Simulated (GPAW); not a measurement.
Crystal: NiMoIrPdW.

```
Ni Mo Pd Ir W
1.0
     2.76078    0.00000    0.00000
    -1.38039    2.39090    0.00000
     0.00000    0.00000   11.34051
Ni Mo Pd Ir W
1 1 1 1 1
Cartesian
  0.0000 0.0000 8.0423
  1.3804 0.7970 3.3369
  1.3804 0.7970 10.1952
  0.0000 0.0000 1.2025
  1.3804 0.7970 6.0015
```

The cell was built by a generator and needn't be a form met in nature.

* Program: GPAW 26.7.0
* Task: relaxation of cell and atoms
* Functional: PBE
* Dispersion: D3(BJ)
* Potentials or basis: GPAW PAW data sets (gpaw-data 1.2.1)
* Cutoff: 600 eV
* Basis: pw
* k mesh: 6 × 6 × 2
* Occupations: fermi-dirac, width 0.05 eV
* Spin: collinear spin, ferromagnetic start
* Starting moments: [1.0, 1.0, 0.0, 0.6, 0.0] μB

At the start: pressure -6.5 GPa; volume 14.97 Å³/atom.

Task: How do energy, volume and symmetry change on relaxing?

Result: Over 8 steps the energy falls by 9.4 meV/atom and the volume is 14.54 Å³/atom (-2.9 %); space group P3m1 (No. 156, to 0.05 Å); moment 0.59 μB per cell.

Step by step:
| step | energy change (eV) | largest force (eV/Å) | pressure (GPa) | volume (Å³) |
| --- | --- | --- | --- | --- |
| 1 | 0.0000 | 0.1547 | -6.48 | 74.86 |
| 2 | -0.0148 | 0.1306 | -5.31 | 74.47 |
| 3 | -0.0445 | 0.1778 | 0.19 | 72.75 |
| 4 | -0.0452 | 0.1278 | 0.03 | 72.77 |
| 5 | -0.0462 | 0.0491 | -0.06 | 72.75 |
| 6 | -0.0464 | 0.0539 | -0.05 | 72.73 |
| 7 | -0.0467 | 0.0303 | 0.02 | 72.69 |
| 8 | -0.0468 | 0.0157 | 0.04 | 72.69 |

Final structure:
```
CELL_PARAMETERS angstrom
2.73872 0.00000 0.00000
-1.36936 2.37180 0.00000
0.00000 0.00000 11.19086
ATOMIC_POSITIONS crystal
Ni 0.00000 0.00000 0.71046
Mo 0.66667 0.33333 0.29439
Pd 0.66667 0.33333 0.89941
Ir 0.00000 0.00000 0.10476
W 0.66667 0.33333 0.52866
```

Caveat: the k mesh is coarse (spacing up to 0.44 Å⁻¹), so the values aren't converged; each step starts from the last one's moments, so a moment once lost doesn't come back; the stock nickel data set gives pressures a few GPa off other programs; the real-space grid changes only in steps as the cell moves; pairwise dispersion overbinds metals, which lowers pressure and volume.

Cost: the PBE+D3(BJ) cell relaxation behind this (5 atoms in its input) needed 18 min (wall time) on one thread of Intel Xeon Platinum 8375C (Ice Lake). The host was shared with other jobs.
